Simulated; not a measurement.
# LiGeH3: what a guessed cell relaxes into, part 3 of 4

Aim: relax a trial structure of LiGeH3 and see where it ends.

DFT PBE, scalar-relativistic, plane waves, PAW.

### 4 Second relaxation, mesh chosen anew

input.yaml reads:

```yaml
crystal:
  lattice:
    - [4.2419586202, 0.0, 0.0]
    - [-2.1209793101, 3.6736439269, 0.0]
    - [0.0, 0.0, 6.1049166766]
  atoms:
    - { symbol: Li, position: [0.3333333333, 0.6666666667, 0.75] }
    - { symbol: Li, position: [0.6666666667, 0.3333333333, 0.25] }
    - { symbol: Ge, position: [0.0, 0.0, 0.0] }
    - { symbol: Ge, position: [0.0, 0.0, 0.5] }
    - { symbol: H, position: [0.8367560483, 0.6735120966, 0.75] }
    - { symbol: H, position: [0.3264879034, 0.1632439517, 0.75] }
    - { symbol: H, position: [0.8367560483, 0.1632439517, 0.75] }
    - { symbol: H, position: [0.1632439517, 0.3264879034, 0.25] }
    - { symbol: H, position: [0.6735120966, 0.8367560483, 0.25] }
    - { symbol: H, position: [0.1632439517, 0.8367560483, 0.25] }
basis:
  ecutwfc: 420
kpoints:
  mp_grid: { grid: [12, 12, 6] }
hamiltonian:
  xc: pbe
scf:
  occupations: { method: gaussian, width: 0.1 }
output:
  forces: true
  stress: true
  eigenvalues: true
  write_density: true
  write_potential: true
  elf: true
  volumetric_format: npy
relax:
  adjacent_minimum: "off"
  f_tol: 0.01
  max_steps: 80
  cell: { stress_tol: 0.05 }
```

Started as:

```bash
$ dft run input.yaml --threads 1 --pin off --max-ram 2048MiB --backend cpu --events-out ev --progress --plain --runs-dir out
```

The log of the run:

```text
Warning: RAYON_NUM_THREADS=1 ignored (pool sized by the plan → 1); use --threads N
Engine: dft, aarch64-unknown-linux-gnu
Pseudopotentials: kind: paw
Pseudopotential: Li, paw, valence charge 3, recommended cutoff 420 eV (normal), Li.paw
Pseudopotential: Ge, paw, valence charge 14, recommended cutoff 420 eV (normal), Ge.paw
Pseudopotential: H, paw, valence charge 1, recommended cutoff 420 eV (normal), H.paw
Functional definition: PBE
  parameter kappa = 0.804
  parameter beta = 0.06672455060314922
  exchange = pbe_x(kappa = kappa, mu = beta*pi^2/3)
  correlation = pbe_c(beta = beta)
Crystal: 10 atoms, lattice volume = 95.136 Å³
Basis set: ecut = 420 eV, 1875 PW (Γ), exchange–correlation on 60×60×90 points (8 copies of the dense FFT grid, shifted against one another)
Bands: 30, of which v1, the nominal top of the filled ones, is band 20 counted from 1 (19 counted from 0)
Symmetry: 24 space group operations
Space group: P63/mmc (ITA 194), of the structure as read, at distance tolerance 4.6e-5 Å
k-points: 76 of 864
Non-local potential: Li, projectors of the file, l = 0: 3, l = 1: 2, l = 2: 1
Non-local potential: Ge, projectors of the file, l = 0: 2, l = 1: 2, l = 2: 3, l = 3: 1
Non-local potential: H, projectors of the file, l = 0: 2, l = 1: 1
PAW form: soft (Blöchl's): semilocal exchange-correlation on the pseudo side does not see the compensation charge
PAW one-centre angular grid: Li, 110 points (default); XC on 64 Gauss nodes
PAW one-centre angular grid: Ge, 590 points (default); XC on 64 Gauss nodes
PAW one-centre angular grid: H, 110 points (default); XC on 64 Gauss nodes
Initial density: superposition of atomic densities (neutral atoms: chi_scale 0, normalization atom), corrected by the library's trained network
Initial wavefunctions: pseudopotential atomic-orbital guess
Functional: x = pbe(κ = 0.804, μ = 0.2195149727645171), c = pbe(β = 0.06672455060314922)
SCF iter   1: F=—  HF=-9091.942251 eV  |F-HF|=—  |Δ(HF+E_count)|=         —  Δρ=3.19e-3  dr2=1.88e-2  ethr=1.77e-3  ⟨swp⟩=5.4  Hψ=9834  notcnv=0  defer=35
preconditioner: auto → Kerker (q_TF=auto, 2.361 Å⁻¹)  [metal: Δε(μ)=0.023 eV  Ē_g=10.184 eV  σ=0.100 eV  W_gap=0.13  n_scr=22 (ndim 8)  ℏωp=15.2 eV  f_vac=0.000  D(μ)=1.01/eV (n_scr^D=2)]
SCF iter   2: F=—  HF=-9091.938906 eV  |F-HF|=—  |Δ(HF+E_count)|=   3.35e-3  Δρ=2.03e-3  dr2=8.02e-3  ethr=4.71e-5  ⟨swp⟩=2.0  Hψ=3821  notcnv=0  defer=54
SCF iter   3: F=—  HF=-9091.937501 eV  |F-HF|=—  |Δ(HF+E_count)|=   1.41e-3  Δρ=1.11e-3  dr2=1.53e-3  ethr=2.01e-5  ⟨swp⟩=2.0  Hψ=3351  notcnv=0  defer=54
SCF iter   4: F=—  HF=-9091.936353 eV  |F-HF|=—  |Δ(HF+E_count)|=   1.15e-3  Δρ=3.87e-4  dr2=1.08e-4  ethr=3.83e-6  ⟨swp⟩=2.0  Hψ=3376  notcnv=0  defer=54
SCF iter   5: F=—  HF=-9091.936357 eV  |F-HF|=—  |Δ(HF+E_count)|=   3.79e-6  Δρ=1.62e-4  dr2=1.39e-5  ethr=2.71e-7  ⟨swp⟩=2.0  Hψ=3376  notcnv=0  defer=54
SCF iter   6: F=—  HF=-9091.936339 eV  |F-HF|=—  |Δ(HF+E_count)|=   1.80e-5  Δρ=7.08e-5  dr2=2.42e-6  ethr=3.48e-8  ⟨swp⟩=2.6  Hψ=3790  notcnv=0  defer=54
SCF iter   7: F=—  HF=-9091.936337 eV  |F-HF|=—  |Δ(HF+E_count)|=   2.08e-6  Δρ=1.75e-5  dr2=1.44e-7  ethr=6.06e-9  ⟨swp⟩=2.2  Hψ=3334  notcnv=0  defer=54
SCF iter   8: F=-9091.936337 eV  HF=-9091.936337 eV  |F-HF|=2.53e-10  |Δ(HF+E_count)|=   1.23e-7  Δρ=1.10e-6  dr2=1.05e-9  ethr=2.50e-10  ⟨swp⟩=11.1  Hψ=14383  notcnv=0
SCF 1 converged in 8 iterations: F = -9091.936337 eV  dr2 = 1.05e-9
relax step   1: F+E_penalty+E_count = -9091.93633651 eV  Δ(F+E_penalty+E_count) = +0.000e0 eV  max|allowed force component| = 7.313e-2 eV/Å  Δτ_max = 0.0000 Å  P = +0.460 GPa  Ω = 95.136 Å³  (8 SCF iters, dr2 threshold 1.00e-7 eV, accepted)
Crystal: 10 atoms, lattice volume = 98.600 Å³
Basis set: ecut = 420 eV, 1935 PW (Γ), exchange–correlation on 60×60×90 points (8 copies of the dense FFT grid, shifted against one another)
Initial density: handed on by an earlier stage of this run
Initial wavefunctions: those handed on with the density
iter 1 solved again at ethr=3.41e-5 eV; its pass at ethr=3.10e-3 eV (dr2=1.36e-2 eV) is discarded
SCF iter   1: F=—  HF=-9091.864458 eV  |F-HF|=—  |Δ(HF+E_count)|=         —  Δρ=4.39e-3  dr2=1.36e-2  ethr=3.41e-5  ⟨swp⟩=1.3  Hψ=11243  notcnv=0
preconditioner: auto → Kerker (q_TF=auto, 2.347 Å⁻¹)  [metal: Δε(μ)=0.015 eV  Ē_g=10.066 eV  σ=0.100 eV  W_gap=0.09  n_scr=22 (ndim 8)  ℏωp=15.0 eV  f_vac=0.000  D(μ)=1.03/eV (n_scr^D=2)]
SCF iter   2: F=—  HF=-9091.863311 eV  |F-HF|=—  |Δ(HF+E_count)|=   1.15e-3  Δρ=2.56e-3  dr2=5.12e-3  ethr=3.40e-5  ⟨swp⟩=1.0  Hψ=2280  notcnv=0
SCF iter   3: F=—  HF=-9091.862475 eV  |F-HF|=—  |Δ(HF+E_count)|=   8.36e-4  Δρ=2.47e-4  dr2=5.56e-5  ethr=1.28e-5  ⟨swp⟩=2.0  Hψ=2789  notcnv=0
SCF iter   4: F=—  HF=-9091.862493 eV  |F-HF|=—  |Δ(HF+E_count)|=   1.77e-5  Δρ=5.88e-5  dr2=5.58e-6  ethr=1.39e-7  ⟨swp⟩=2.0  Hψ=2764  notcnv=0
SCF iter   5: F=-9091.862493 eV  HF=-9091.862494 eV  |F-HF|=7.26e-7  |Δ(HF+E_count)|=   1.33e-6  Δρ=2.48e-5  dr2=6.34e-7  ethr=2.50e-9  ⟨swp⟩=10.0  Hψ=18196  notcnv=0
SCF 2 converged in 5 iterations: F = -9091.862493 eV  dr2 = 6.34e-7
relax step   2: F+E_penalty+E_count = -9091.86249347 eV  Δ(F+E_penalty+E_count) = +7.384e-2 eV  max|allowed force component| = 2.635e-1 eV/Å  Δτ_max = 0.0727 Å  P = -0.844 GPa  Ω = 98.600 Å³  energy of the carried Pulay correction = -2.978e-3 eV  (5 SCF iters, dr2 threshold 1.00e-6 eV, rejected (line search))
Crystal: 10 atoms, lattice volume = 96.429 Å³
iter 1 solved again at ethr=1.69e-5 eV; its pass at ethr=3.10e-3 eV (dr2=6.75e-3 eV) is discarded
SCF iter   1: F=—  HF=-9091.943154 eV  |F-HF|=—  |Δ(HF+E_count)|=         —  Δρ=3.21e-3  dr2=6.75e-3  ethr=1.69e-5  ⟨swp⟩=1.3  Hψ=12050  notcnv=0
preconditioner: auto → Kerker (q_TF=auto, 2.356 Å⁻¹)  [metal: Δε(μ)=0.023 eV  Ē_g=10.114 eV  σ=0.100 eV  W_gap=0.13  n_scr=22 (ndim 8)  ℏωp=15.1 eV  f_vac=0.000  D(μ)=1.00/eV (n_scr^D=2)]
SCF iter   2: F=—  HF=-9091.942596 eV  |F-HF|=—  |Δ(HF+E_count)|=   5.59e-4  Δρ=1.86e-3  dr2=2.50e-3  ethr=1.69e-5  ⟨swp⟩=1.0  Hψ=2280  notcnv=0
SCF iter   3: F=—  HF=-9091.942198 eV  |F-HF|=—  |Δ(HF+E_count)|=   3.97e-4  Δρ=2.01e-4  dr2=4.20e-5  ethr=6.24e-6  ⟨swp⟩=2.0  Hψ=2746  notcnv=0
SCF iter   4: F=—  HF=-9091.942195 eV  |F-HF|=—  |Δ(HF+E_count)|=   3.10e-6  Δρ=8.74e-5  dr2=7.76e-6  ethr=1.05e-7  ⟨swp⟩=2.0  Hψ=3620  notcnv=0
SCF iter   5: F=—  HF=-9091.942195 eV  |F-HF|=—  |Δ(HF+E_count)|=   3.68e-7  Δρ=3.12e-5  dr2=1.73e-6  ethr=1.94e-8  ⟨swp⟩=2.2  Hψ=3548  notcnv=0
SCF iter   6: F=—  HF=-9091.942194 eV  |F-HF|=—  |Δ(HF+E_count)|=   1.17e-6  Δρ=9.29e-6  dr2=1.31e-7  ethr=4.31e-9  ⟨swp⟩=2.1  Hψ=2761  notcnv=0
SCF iter   7: F=—  HF=-9091.942194 eV  |F-HF|=—  |Δ(HF+E_count)|=   2.66e-8  Δρ=2.07e-6  dr2=3.27e-9  ethr=3.27e-10  ⟨swp⟩=2.0  Hψ=3091  notcnv=0
SCF iter   8: F=—  HF=-9091.942194 eV  |F-HF|=—  |Δ(HF+E_count)|=   3.56e-9  Δρ=3.07e-7  dr2=1.56e-10  ethr=8.17e-12  ⟨swp⟩=2.0  Hψ=2889  notcnv=0
SCF iter   9: F=-9091.942194 eV  HF=-9091.942194 eV  |F-HF|=9.09e-12  |Δ(HF+E_count)|=  9.64e-11  Δρ=9.96e-8  dr2=1.57e-11  ethr=1.00e-12  ⟨swp⟩=5.0  Hψ=7763  notcnv=0
SCF 3 converged in 9 iterations: F = -9091.942194 eV  dr2 = 1.57e-11
relax step   3: F+E_penalty+E_count = -9091.94219386 eV  Δ(F+E_penalty+E_count) = -5.857e-3 eV  max|allowed force component| = 1.120e-3 eV/Å  Δτ_max = 0.0192 Å  P = +0.051 GPa  Ω = 96.429 Å³  energy of the carried Pulay correction = -1.124e-3 eV  (9 SCF iters, accepted)
Crystal: 10 atoms, lattice volume = 96.566 Å³
Basis set: ecut = 420 eV, 1887 PW (Γ), exchange–correlation on 60×60×90 points (8 copies of the dense FFT grid, shifted against one another)
iter 1 solved again at ethr=2.15e-8 eV; its pass at ethr=3.10e-3 eV (dr2=8.59e-6 eV) is discarded
SCF iter   1: F=—  HF=-9091.942109 eV  |F-HF|=—  |Δ(HF+E_count)|=         —  Δρ=9.38e-5  dr2=8.54e-6  ethr=2.15e-8  ⟨swp⟩=2.1  Hψ=9956  notcnv=0
preconditioner: auto → Kerker (q_TF=auto, 2.356 Å⁻¹)  [metal: Δε(μ)=0.019 eV  Ē_g=10.109 eV  σ=0.100 eV  W_gap=0.10  n_scr=22 (ndim 8)  ℏωp=15.1 eV  f_vac=0.000  D(μ)=1.00/eV (n_scr^D=2)]
SCF iter   2: F=—  HF=-9091.942101 eV  |F-HF|=—  |Δ(HF+E_count)|=   8.01e-6  Δρ=4.93e-5  dr2=2.53e-6  ethr=2.14e-8  ⟨swp⟩=1.0  Hψ=2280  notcnv=0
SCF iter   3: F=—  HF=-9091.942100 eV  |F-HF|=—  |Δ(HF+E_count)|=   6.04e-7  Δρ=9.33e-6  dr2=7.58e-8  ethr=6.31e-9  ⟨swp⟩=2.1  Hψ=2784  notcnv=0
SCF iter   4: F=—  HF=-9091.942100 eV  |F-HF|=—  |Δ(HF+E_count)|=   1.81e-8  Δρ=5.02e-6  dr2=2.54e-8  ethr=2.45e-11  ⟨swp⟩=7.0  Hψ=11192  notcnv=0
SCF iter   5: F=-9091.942100 eV  HF=-9091.942100 eV  |F-HF|=1.07e-9  |Δ(HF+E_count)|=   1.35e-8  Δρ=1.21e-6  dr2=2.41e-9  ethr=2.45e-11  ⟨swp⟩=6.3  Hψ=9307  notcnv=0
SCF 4 converged in 5 iterations: F = -9091.942100 eV  dr2 = 2.41e-9
relax step   4: F+E_penalty+E_count = -9091.94210043 eV  Δ(F+E_penalty+E_count) = +9.344e-5 eV  max|allowed force component| = 1.784e-4 eV/Å  Δτ_max = 0.0009 Å  P = +0.003 GPa  Ω = 96.566 Å³  energy of the carried Pulay correction = -1.242e-3 eV  (5 SCF iters, dr2 threshold 9.79e-9 eV, accepted)
Initial wavefunctions: pseudopotential atomic-orbital guess (no wavefunctions were taken with the density)
iter 1 solved again at ethr=1.82e-7 eV; its pass at ethr=3.10e-3 eV (dr2=7.27e-5 eV) is discarded
SCF iter   1: F=—  HF=-9091.940944 eV  |F-HF|=—  |Δ(HF+E_count)|=         —  Δρ=4.28e-4  dr2=4.00e-6  ethr=1.82e-7  ⟨swp⟩=2.3  Hψ=14449  notcnv=0
preconditioner: auto → Kerker (q_TF=auto, 2.356 Å⁻¹)  [metal: Δε(μ)=0.019 eV  Ē_g=10.110 eV  σ=0.100 eV  W_gap=0.11  n_scr=22 (ndim 8)  ℏωp=15.1 eV  f_vac=0.000  D(μ)=1.00/eV (n_scr^D=2)]
SCF iter   2: F=—  HF=-9091.942777 eV  |F-HF|=—  |Δ(HF+E_count)|=   1.83e-3  Δρ=2.17e-4  dr2=9.77e-7  ethr=1.00e-8  ⟨swp⟩=2.0  Hψ=2995  notcnv=0
SCF iter   3: F=—  HF=-9091.943403 eV  |F-HF|=—  |Δ(HF+E_count)|=   6.25e-4  Δρ=8.66e-6  dr2=5.66e-9  ethr=2.44e-9  ⟨swp⟩=2.0  Hψ=3774  notcnv=0
SCF iter   4: F=—  HF=-9091.943404 eV  |F-HF|=—  |Δ(HF+E_count)|=   9.08e-7  Δρ=1.28e-6  dr2=1.37e-9  ethr=1.42e-11  ⟨swp⟩=2.0  Hψ=3649  notcnv=0
SCF iter   5: F=—  HF=-9091.943404 eV  |F-HF|=—  |Δ(HF+E_count)|=  1.11e-10  Δρ=6.13e-7  dr2=5.83e-10  ethr=3.42e-12  ⟨swp⟩=2.0  Hψ=3291  notcnv=0
SCF iter   6: F=-9091.943404 eV  HF=-9091.943404 eV  |F-HF|=2.00e-11  |Δ(HF+E_count)|=  3.02e-10  Δρ=2.20e-7  dr2=9.25e-11  ethr=1.00e-12  ⟨swp⟩=3.5  Hψ=9446  notcnv=0
SCF 5 converged in 6 iterations: F = -9091.943404 eV  dr2 = 9.25e-11
relax step   5: F+E_penalty+E_count = -9091.94340381 eV  Δ(F+E_penalty+E_count) = -1.303e-3 eV  max|allowed force component| = 1.366e-4 eV/Å  Δτ_max = 0.0000 Å  P = +0.011 GPa  Ω = 96.566 Å³  stress off target by 1.21e-2 GPa  SCF on the basis re-selected at this cell (its energy is not comparable with the rows above)  (6 SCF iters)
basis re-selected at this cell: Δ(F+E_penalty+E_count) = -1.303e-3 eV, ΔP = +0.008 GPa vs the last step (what re-selecting the basis moved, of the pressure what is left beyond the Pulay correction that the steps carried, after the strain that the cell walked since its last selection, with what the two solves' SCF thresholds leave and, on support functions, any second-order correction that the steps lacked; it is no measure of the basis error at this ecutwfc). This SCF's stress stands 1.21e-2 GPa from its target on what of the cell is left free (relax.cell.stress_tol is 5.00e-2 GPa) and its largest allowed force component is 1.37e-4 eV/Å (relax.f_tol is 1.00e-2 eV/Å): within both
SCF converged after 6 iterations
Free energy (F): -9091.943404 eV
Harris-Foulkes:  -9091.943404 eV  (|F-HF|=2.00e-11)
Internal energy: -9091.938393 eV  (E = F + TS)
E sigma→0 (E₀):  -9091.940899 eV
Entropy (-TS):   -0.005010 eV (-0.501 meV/atom)
Fermi energy:    5.391553 eV
--- Per-component energies (eV) ---
  E_band       = -559.721514
  E_kinetic    = 343.740529
  E_local      = -5673.801430  (includes V_loc(G=0)·N_el)
  E_nonlocal   = 775.021021
  E_hartree    = 2434.024321
  E_xc         = -225.763399
  E_vxc        = -225.643020  (∫ρ·V_xc dr)
  E_paw        = -4080.454898  (= ΣΔE_a)
  E_vpaw       = -647.082452  (= ΣTr[D̂ρ^β])
  E_aug_tail   = -0.005123  (compensation charges beyond the density's cutoff)
  E_ewald      = -2664.699414
  E_smearing   = -0.005010  (= −TS)
  E_closure    = 0.000000  (closes the sum)
  Σ components = -9091.943404   (vs F -9091.943404, Δ=0.00e0)
--- Forces (eV/Å), atoms counted from 1 ---
  atom   1  Li    -0.00000000     0.00000000     0.00000000
  atom   2  Li     0.00000000    -0.00000000    -0.00000000
  atom   3  Ge    -0.00000000    -0.00000000     0.00000000
  atom   4  Ge     0.00000000    -0.00000000     0.00000000
  atom   5  H     -0.00000000    -0.00013660    -0.00000000
  atom   6  H      0.00011830     0.00006830    -0.00000000
  atom   7  H     -0.00011830     0.00006830    -0.00000000
  atom   8  H      0.00000000     0.00013660     0.00000000
  atom   9  H     -0.00011830    -0.00006830     0.00000000
  atom  10  H      0.00011830    -0.00006830     0.00000000
  max |Σ_I F_I| component: 2.57e-19 eV/Å
--- Stress (GPa, compression-positive) ---
        0.012147       0.000000       0.000000
       -0.000000       0.012147       0.000000
        0.000000       0.000000       0.010149
  P = ⅓ Tr σ = 0.0115 GPa (0.115 kbar)
--- Band table (eV; the first three rows and the last of 76) ---
  k-point 0: bands = ["-41.6955", "-41.6947", "-19.5674", "-19.5400", "-19.5400", "-19.5134", "-19.5134", "-19.5093", "-19.5093", "-19.5022", "-19.5022", "-19.4791", "-6.8940", "-3.4444", "-2.5687", "1.6131", "1.6131", "4.0571", "4.0571", "6.3644", "7.0195", "7.0195", "8.6099", "8.6099", "8.7024", "8.9601", "9.5667", "9.5667", "9.5916", "10.1194"]
  k-point 1: bands = ["-41.6955", "-41.6948", "-19.5615", "-19.5375", "-19.5375", "-19.5131", "-19.5131", "-19.5096", "-19.5096", "-19.5048", "-19.5048", "-19.4850", "-6.7886", "-4.2677", "-1.5290", "1.7161", "1.7161", "3.7498", "3.7498", "5.6994", "7.2345", "7.2345", "7.3599", "8.9185", "8.9880", "8.9880", "9.3034", "9.3034", "10.9347", "11.0307"]
  k-point 2: bands = ["-41.6953", "-41.6949", "-19.5453", "-19.5306", "-19.5306", "-19.5124", "-19.5124", "-19.5118", "-19.5118", "-19.5103", "-19.5103", "-19.5011", "-6.4717", "-5.2031", "0.0518", "2.0200", "2.0200", "3.1244", "3.1244", "3.8129", "7.3124", "7.6542", "7.6542", "8.2039", "8.7430", "8.7430", "10.0418", "10.0418", "12.0016", "12.5994"]
  k-point 75: bands = ["-41.6948", "-41.6948", "-19.5224", "-19.5224", "-19.5219", "-19.5219", "-19.5219", "-19.5219", "-19.5099", "-19.5099", "-19.5098", "-19.5098", "-5.0785", "-5.0785", "-0.5820", "-0.5820", "1.0690", "1.0690", "2.8675", "2.8675", "7.3749", "7.3749", "7.7162", "7.7162", "11.3448", "11.3448", "11.8183", "11.8183", "11.9447", "11.9447"]
--- Relaxed structure (4 steps of the walk, 3 accepted, 1 SCFs on fresh bases) ---
  F+E_penalty+E_count = -9091.94340381 eV   max|allowed force component| = 1.366e-4 eV/Å   (the final SCF, on the basis selected at the relaxed cell)
  cell:  # Å, volume = 96.5659 Å³
    - [4.260464177528512, -4.7723018258705816e-34, 2.2370164808768356e-35]
    - [-2.130232088764256, 3.689670209653265, 1.4645758943933226e-35]
    - [1.0731520069442151e-35, 4.2926080277768603e-35, 6.142983397103465]
  atoms:
    - { symbol: Li, position: [0.33333333333333326, 0.6666666666666666, 0.7500000000000001] }
    - { symbol: Li, position: [0.6666666666666667, 0.33333333333333326, 0.25] }
    - { symbol: Ge, position: [-1.652329468323748e-19, 1.7560229174786404e-19, -1.6430830522986492e-38] }
    - { symbol: Ge, position: [-1.6523294683237485e-19, 1.7560229174786404e-19, 0.5] }
    - { symbol: H, position: [0.8394890999090214, 0.6789781998180429, 0.7500000000000001] }
    - { symbol: H, position: [0.3210218001819571, 0.16051090009097854, 0.7500000000000001] }
    - { symbol: H, position: [0.8394890999090215, 0.16051090009097854, 0.7500000000000001] }
    - { symbol: H, position: [0.16051090009097854, 0.3210218001819571, 0.25] }
    - { symbol: H, position: [0.6789781998180429, 0.8394890999090213, 0.25] }
    - { symbol: H, position: [0.16051090009097846, 0.8394890999090213, 0.25] }
```

Wall time 71 s (1 thread of Arm Neoverse V1, shared host); peak memory 0.47 GiB.

The steps of the relaxation:

```csv
step,E - E(step 1) (eV/cell),largest force component (eV/Å),pressure (GPa),volume (Å³)
1,0.0000,0.0731,0.46,95.14
2,0.0738,0.2635,-0.84,98.60
3,-0.0059,0.0011,0.05,96.43
4,-0.0058,0.0002,0.00,96.57
5,-0.0071,0.0001,0.01,96.57
```

Step 1 is the start. Step 5 repeats the geometry before it on a plane-wave basis chosen anew for that cell, so its energy need not be comparable with the rows above. Step 2 was tried and not accepted.

|  | before | after | change |
| --- | --- | --- | --- |
| a (Å) | 4.242 | 4.260 | +0.4 % |
| b (Å) | 4.242 | 4.260 | +0.4 % |
| c (Å) | 6.105 | 6.143 | +0.6 % |
| volume (Å³/atom) | 9.51 | 9.66 | +1.5 % |
| shortest distance (Å) | 1.941 | 1.939 | -0.1 % |
| space group (0.01 Å) | P6_3/mmc | P6_3/mmc | same |

Forces and stress were held to the start's 24 operations: a distortion of lower symmetry was not tested.

Density in a lattice plane of the grid's cell (edges 4.26 and 4.26 Å, at 0.250 of the third edge), which holds Li and H.

Ten even steps from '0' (0.06 e/Å³) to '9' (7.61 e/Å³):
```
000000000000000000000000
000011000000000011100000
000111000000000111100000
001110000000000111000000
000000000000000000000000
000000000000000000000000
000000000000000000000000
000000000000000000000000
000000000000000000000000
000000000000000000000000
000000000000000012110000
000000000000000356410000
000111000000003798410000
001111000000015886200000
001110000000013542000000
000000000000001100000000
000000000000000000000000
000000000000000000000000
000000000000000000000000
000000000000000000000000
```
Columns run along the first of these edges and rows up along the second, over one cell in 24 and 20 even steps from the bottom left corner. Atoms in the plane (fractional): Li at (0.67, 0.33), H at (0.16, 0.32), H at (0.68, 0.84), H at (0.16, 0.84).

ELF in the same plane.

Ten even steps from ' ' (0.01) to '@' (1.00):
```
..::==##@@@@@@@@%%**--....--##@@@@@@@@%%##==::..
::++%%@@@@@@@@@@%%++....::**@@@@@@@@@@@@##==::..
++%%@@@@@@@@@@@@**--....++%%@@@@@@@@@@%%**--::::
##@@@@@@@@@@@@##==....--##@@@@@@@@@@@@##==::::==
%%@@@@@@@@@@##==..  ..==%%@@@@@@@@@@%%++--::--++
%%@@@@@@%%**--..    ..--##@@@@@@@@%%**--::::==**
##%%##**==::..      ..::++##%%%%##++--::..::--**
++==--::....          ..::======--....    ..::==
..........::----::..............              ..
  ..::--**##%%##**--::..                        
..--**%%@@@@@@@@%%**--..      ::++##**==..      
++##@@@@@@@@@@@@%%**--..    --##@@@@@@**::    ..
##@@@@@@@@@@@@@@%%**::    ::%%@@@@@@%%++..  ..==
%%@@@@@@@@@@@@%%**==..    ++@@@@@@@@**::  ..--**
%%@@@@@@@@@@%%**==::      **@@@@%%++::    ..==**
##%%%%%%%%**++--::..      --++==--..    ..::--++
++++**++==--::::::..                  ..::::::--
::::::::::::::----::..          ..::----::::::::
........::--++****++--..    ..::==****++==::....
  ..::--++##%%%%%%**--..  ..--**%%%%%%##++--::..
```
Columns run along the first of these edges and rows up along the second, over one cell in 24 and 20 even steps from the bottom left corner. Atoms in the plane (fractional): Li at (0.67, 0.33), H at (0.16, 0.32), H at (0.68, 0.84), H at (0.16, 0.84).

Both are smooth fields of the valence electrons: close to the nuclei they are not physical.

The highest ELF values outside the cores: 1.00 at H.

[end of part 3 of 4]
